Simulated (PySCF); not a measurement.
# At(SH)3: forces at shaken geometries

Aim: move all atoms of relaxed At(SH)3 at random and read energies and forces. The species was built from a template and needn't be a known compound.

The runs use PySCF 2.14.0; PBE, At def2-SVP with ECP60, S def2-SVP, H def2-SVP; scalar-relativistic core potentials, no spin–orbit coupling.

3 further runs of the same task are left out: 2 for a known fault of the program, 1 that didn't finish.

### Step 1. The starting structure

7 atoms, charge 0, spin multiplicity 1.

Bond lengths: At1–S2 2.681 Å, At1–S4 2.680 Å, At1–S6 2.681 Å, S2–H3 1.365 Å, S4–H5 1.364 Å, S6–H7 1.364 Å. Angles: S2–At1–S4 119.7°, S2–At1–S6 119.7°, S4–At1–S6 120.6°, At1–S2–H3 92.8°, At1–S4–H5 93.1°, At1–S6–H7 92.8°.

As a file:

```mol
AtH3S3
  3D, bonds by distance, orders not assigned

  7  6  0  0  0  0  0  0  0  0999 V2000
    0.4029    0.0172   -0.0455 At  0  0
   -0.9108   -0.1131    2.2881 S   0  0
   -0.9335    1.2442    2.4279 H   0  0
   -0.9749    0.1978   -2.3374 S   0  0
   -1.0597   -1.1566   -2.4792 H   0  0
    3.0831   -0.0270   -0.0652 S   0  0
    3.1280   -1.3896   -0.1174 H   0  0
  1  2  8  0
  1  4  8  0
  1  6  8  0
  2  3  8  0
  4  5  8  0
  6  7  8  0
M  END
```

Formal oxidation states: At +3. An earlier session relaxed this geometry at PBE, At def2-SVP with ECP60, S def2-SVP, H def2-SVP (singlet, point group Cs).

Its energy there is -1457.967273 Eh.

### Step 2. Atoms moved at random, σ = 0.06 Å

Input file run.py (the lines that set the calculation):

```python
mol = gto.M(atom='''
At     0.41743    -0.01346    -0.11146
S     -0.90673    -0.10134     2.29930
H     -0.84015     1.17990     2.45923
S     -1.02289     0.13981    -2.17427
H     -1.09546    -1.05348    -2.53748
S      3.03007    -0.02261    -0.14534
H      3.15296    -1.35584    -0.11880''',
    basis={'At': 'def2-SVP', 'S': 'def2-SVP', 'H': 'def2-SVP'},
    ecp={'At': 'def2-SVP'},
    charge=0, spin=0)
mf = dft.RKS(mol, xc='PBE')
mf.grids.atom_grid = (50, 194)
mf = mf.density_fit()  # fitting sets: At def2-universal-JKFIT, S def2-universal-JKFIT, H def2-universal-JKFIT
mf.conv_tol = 1e-08; mf.max_cycle = 55
mf.kernel(dm0)  # dm0: the density of the relaxed state
```

Command:

```bash
$ OMP_NUM_THREADS=2 python run.py
```

What it wrote:

```text
init E= -1458.02787753176
  HOMO = -0.209353818148823  LUMO = -0.118046772422307  gap/eV = 2.48459
cycle= 1 E= -1457.94270089715  delta_E= 0.0852  |g|= 0.128  |ddm|= 0.544
  HOMO = -0.18639194003223  LUMO = -0.126132479715423  gap/eV = 1.63974
cycle= 2 E= -1457.81999966387  delta_E= 0.123  |g|= 0.534  |ddm|= 1.29
  HOMO = -0.220038384557731  LUMO = -0.133911234702355  gap/eV = 2.34364
cycle= 3 E= -1457.94705324415  delta_E= -0.127  |g|= 0.0885  |ddm|= 1.05
  HOMO = -0.215441953481394  LUMO = -0.133631146871789  gap/eV = 2.22619
cycle= 4 E= -1457.94898650668  delta_E= -0.00193  |g|= 0.0612  |ddm|= 0.279
  HOMO = -0.217180284053543  LUMO = -0.133899754204105  gap/eV = 2.26618
cycle= 5 E= -1457.95060170657  delta_E= -0.00162  |g|= 0.0114  |ddm|= 0.12
  HOMO = -0.217219334303555  LUMO = -0.133385275623257  gap/eV = 2.28124
cycle= 6 E= -1457.95064464479  delta_E= -4.29e-05  |g|= 0.00504  |ddm|= 0.0229
  HOMO = -0.217426661702548  LUMO = -0.133602923011278  gap/eV = 2.28096
cycle= 7 E= -1457.95065487103  delta_E= -1.02e-05  |g|= 0.000636  |ddm|= 0.00949
  HOMO = -0.217477684320723  LUMO = -0.13361448183284  gap/eV = 2.28203
cycle= 8 E= -1457.95065501618  delta_E= -1.45e-07  |g|= 0.000135  |ddm|= 0.00117
  HOMO = -0.217472062735489  LUMO = -0.133602639795769  gap/eV = 2.28220
cycle= 9 E= -1457.95065502185  delta_E= -5.66e-09  |g|= 3.94e-05  |ddm|= 0.000231
  HOMO = -0.217475129163576  LUMO = -0.133604664822863  gap/eV = 2.28223
Extra cycle  E= -1457.95065501612  delta_E= 5.73e-09  |g|= 0.00012  |ddm|= 0.0003
converged SCF energy = -1457.95065501612
```

It took 5.5 s on 2 threads of Arm Neoverse N1, shared host.

Result: E = -1457.950655 Eh (+0.452 eV from the relaxed state), HOMO -5.92 eV, LUMO -3.64 eV, Mulliken charge on At1 +0.48 e, largest force component 4.024 eV/Å. 

| atom | Fx | Fy | Fz (eV/Å) |
| --- | --- | --- | --- |
| At1 | 0.021 | -0.286 | 1.452 |
| S2 | 0.050 | -2.130 | -0.469 |
| H3 | 0.101 | 2.112 | 0.212 |
| S4 | -0.640 | 4.024 | -0.285 |
| H5 | -0.124 | -3.776 | -0.871 |
| S6 | 0.592 | 0.728 | -0.031 |
| H7 | 0.000 | -0.671 | -0.007 |

### Step 3. Atoms moved at random, σ = 0.15 Å

Input file run.py (the lines that set the calculation):

```python
mol = gto.M(atom='''
At     0.44355    -0.03133     0.09996
S     -0.96543    -0.10558     2.27294
H     -1.03342     1.17451     2.42946
S     -1.02663     0.23267    -2.26549
H     -0.87181    -0.92418    -2.67990
S      3.01170    -0.15711    -0.10375
H      3.17725    -1.41601    -0.08203''',
    basis={'At': 'def2-SVP', 'S': 'def2-SVP', 'H': 'def2-SVP'},
    ecp={'At': 'def2-SVP'},
    charge=0, spin=0)
mf = dft.RKS(mol, xc='PBE')
mf.grids.atom_grid = (50, 194)
mf = mf.density_fit()  # fitting sets: At def2-universal-JKFIT, S def2-universal-JKFIT, H def2-universal-JKFIT
mf.conv_tol = 1e-08; mf.max_cycle = 55
mf.kernel(dm0)  # dm0: the density of the relaxed state
```

Command:

```bash
$ OMP_NUM_THREADS=2 python run.py
```

What it wrote:

```text
init E= -1458.02312230246
  HOMO = -0.213269234233535  LUMO = -0.129228615902377  gap/eV = 2.28686
cycle= 1 E= -1457.92837366336  delta_E= 0.0947  |g|= 0.181  |ddm|= 0.735
  HOMO = -0.162620318490727  LUMO = -0.120138892865942  gap/eV = 1.15598
cycle= 2 E= -1457.39956945915  delta_E= 0.529  |g|= 1.09  |ddm|= 2.26
  HOMO = -0.209281675625013  LUMO = -0.137474863830242  gap/eV = 1.95396
cycle= 3 E= -1457.93727677417  delta_E= -0.538  |g|= 0.131  |ddm|= 1.87
  HOMO = -0.212710217531186  LUMO = -0.143989596940611  gap/eV = 1.86998
cycle= 4 E= -1457.9428638294  delta_E= -0.00559  |g|= 0.0647  |ddm|= 0.282
  HOMO = -0.213322289075715  LUMO = -0.142107102345826  gap/eV = 1.93786
cycle= 5 E= -1457.94435831097  delta_E= -0.00149  |g|= 0.0193  |ddm|= 0.117
  HOMO = -0.21371042024188  LUMO = -0.142023975634934  gap/eV = 1.95069
cycle= 6 E= -1457.94448532975  delta_E= -0.000127  |g|= 0.0103  |ddm|= 0.0474
  HOMO = -0.214123118784994  LUMO = -0.142066183722905  gap/eV = 1.96077
cycle= 7 E= -1457.94453302169  delta_E= -4.77e-05  |g|= 0.00218  |ddm|= 0.0229
  HOMO = -0.214235867611594  LUMO = -0.142029537906271  gap/eV = 1.96483
cycle= 8 E= -1457.94453489737  delta_E= -1.88e-06  |g|= 0.000295  |ddm|= 0.00401
  HOMO = -0.214225099108866  LUMO = -0.142021790743842  gap/eV = 1.96475
cycle= 9 E= -1457.94453492876  delta_E= -3.14e-08  |g|= 7.07e-05  |ddm|= 0.000558
  HOMO = -0.214226021704881  LUMO = -0.142025551109927  gap/eV = 1.96467
cycle= 10 E= -1457.94453493023  delta_E= -1.47e-09  |g|= 2.02e-05  |ddm|= 0.000117
  HOMO = -0.214230365109168  LUMO = -0.142025321188346  gap/eV = 1.96480
Extra cycle  E= -1457.94453492879  delta_E= 1.44e-09  |g|= 5.84e-05  |ddm|= 0.000146
converged SCF energy = -1457.94453492879
```

Wall time 6 s (2 threads of Arm Neoverse N1, shared host).

Read off: E = -1457.944535 Eh (+0.619 eV from the relaxed state), HOMO -5.83 eV, LUMO -3.86 eV, Mulliken charge on At1 +0.47 e, largest force component 4.179 eV/Å. 

| atom | Fx | Fy | Fz (eV/Å) |
| --- | --- | --- | --- |
| At1 | -0.728 | -0.124 | -1.067 |
| S2 | -0.287 | -2.229 | 0.395 |
| H3 | -0.051 | 2.169 | 0.224 |
| S4 | -0.288 | 4.179 | 1.711 |
| H5 | 0.558 | -4.135 | -1.254 |
| S6 | 0.639 | 3.152 | -0.047 |
| H7 | 0.158 | -3.011 | 0.038 |

### Step 4. Atoms moved at random, σ = 0.1 Å

Input file run.py (the lines that set the calculation):

```python
mol = gto.M(atom='''
At     0.38837    -0.16346    -0.16138
S     -0.96024    -0.10710     2.40600
H     -0.93134     1.38289     2.36447
S     -0.86847     0.18858    -2.33926
H     -1.04882    -1.19758    -2.55194
S      3.07246     0.00062    -0.13524
H      3.08325    -1.33098     0.08854''',
    basis={'At': 'def2-SVP', 'S': 'def2-SVP', 'H': 'def2-SVP'},
    ecp={'At': 'def2-SVP'},
    charge=0, spin=0)
mf = dft.RKS(mol, xc='PBE')
mf.grids.atom_grid = (50, 194)
mf = mf.density_fit()  # fitting sets: At def2-universal-JKFIT, S def2-universal-JKFIT, H def2-universal-JKFIT
mf.conv_tol = 1e-08; mf.max_cycle = 55
mf.kernel(dm0)  # dm0: the density of the relaxed state
```

Command:

```bash
$ OMP_NUM_THREADS=2 python run.py
```

What it wrote:

```text
init E= -1457.90169907589
  HOMO = -0.247803682828512  LUMO = -0.171830916669542  gap/eV = 2.06732
cycle= 1 E= -1457.90971607927  delta_E= -0.00802  |g|= 0.278  |ddm|= 0.846
  HOMO = -0.16123409759878  LUMO = -0.0952495822138198  gap/eV = 1.79553
cycle= 2 E= -1456.0951530716  delta_E= 1.81  |g|= 1.63  |ddm|= 3.65
  HOMO = -0.206642694951391  LUMO = -0.130844144175433  gap/eV = 2.06258
cycle= 3 E= -1457.91883363719  delta_E= -1.82  |g|= 0.273  |ddm|= 3.38
  HOMO = -0.206692430373581  LUMO = -0.144864611788886  gap/eV = 1.68242
cycle= 4 E= -1457.94049198999  delta_E= -0.0217  |g|= 0.149  |ddm|= 0.72
  HOMO = -0.209658918248703  LUMO = -0.146056841594846  gap/eV = 1.73070
cycle= 5 E= -1457.94477668188  delta_E= -0.00428  |g|= 0.111  |ddm|= 0.446
  HOMO = -0.209014334952422  LUMO = -0.145837569095956  gap/eV = 1.71913
cycle= 6 E= -1457.95010986649  delta_E= -0.00533  |g|= 0.0195  |ddm|= 0.226
  HOMO = -0.209104286594429  LUMO = -0.145649723903379  gap/eV = 1.72669
cycle= 7 E= -1457.95024171029  delta_E= -0.000132  |g|= 0.00814  |ddm|= 0.0253
  HOMO = -0.209384490743999  LUMO = -0.145397838664679  gap/eV = 1.74117
cycle= 8 E= -1457.95026900086  delta_E= -2.73e-05  |g|= 0.00414  |ddm|= 0.0117
  HOMO = -0.209646070660208  LUMO = -0.145508890765086  gap/eV = 1.74526
cycle= 9 E= -1457.95027532572  delta_E= -6.32e-06  |g|= 0.00177  |ddm|= 0.00457
  HOMO = -0.209722027387494  LUMO = -0.145517055776585  gap/eV = 1.74711
cycle= 10 E= -1457.95027678404  delta_E= -1.46e-06  |g|= 0.000429  |ddm|= 0.00281
  HOMO = -0.209734595357137  LUMO = -0.145511798985265  gap/eV = 1.74759
cycle= 11 E= -1457.95027685275  delta_E= -6.87e-08  |g|= 0.000189  |ddm|= 0.000502
  HOMO = -0.209753445967826  LUMO = -0.145516102619581  gap/eV = 1.74799
cycle= 12 E= -1457.95027687113  delta_E= -1.84e-08  |g|= 1.34e-05  |ddm|= 0.000405
  HOMO = -0.209752599228092  LUMO = -0.145515380672123  gap/eV = 1.74798
cycle= 13 E= -1457.9502768712  delta_E= -6.91e-11  |g|= 2.41e-06  |ddm|= 2.02e-05
  HOMO = -0.209752260313918  LUMO = -0.14551557895634  gap/eV = 1.74797
Extra cycle  E= -1457.95027687117  delta_E= 3.52e-11  |g|= 8.92e-06  |ddm|= 2.21e-05
converged SCF energy = -1457.95027687117
```

Run time: 6.8 s. Hardware: 2 threads of Arm Neoverse N1, shared host.

It gives: E = -1457.950277 Eh (+0.462 eV from the relaxed state), HOMO -5.71 eV, LUMO -3.96 eV, Mulliken charge on At1 +0.43 e, largest force component 2.256 eV/Å. 

| atom | Fx | Fy | Fz (eV/Å) |
| --- | --- | --- | --- |
| At1 | 0.124 | 0.612 | 1.849 |
| S2 | 0.428 | 2.096 | -0.856 |
| H3 | -0.031 | -2.256 | 0.061 |
| S4 | -0.687 | -1.213 | -1.043 |
| H5 | 0.081 | 1.059 | 0.002 |
| S6 | -0.155 | 0.062 | 0.003 |
| H7 | 0.241 | -0.359 | -0.017 |

### Step 5. Results

| σ (Å) | energy rise (eV) | harmonic estimate −½ F·u (eV) | largest force component (eV/Å) |
| --- | --- | --- | --- |
| 0.06 | 0.452 | 0.434 | 4.02 |
| 0.15 | 0.619 | 0.509 | 4.18 |
| 0.1 | 0.462 | 0.444 | 2.26 |

Every displacement raises the energy. For a harmonic well the rise equals −½ F·u; the two differ by at most 18 % here (a move with σ = 0.15 Å), from anharmonicity, the grid and the small forces left at the relaxed point. These are double-zeta-type bases without diffuse functions. Spin–orbit coupling is left out.
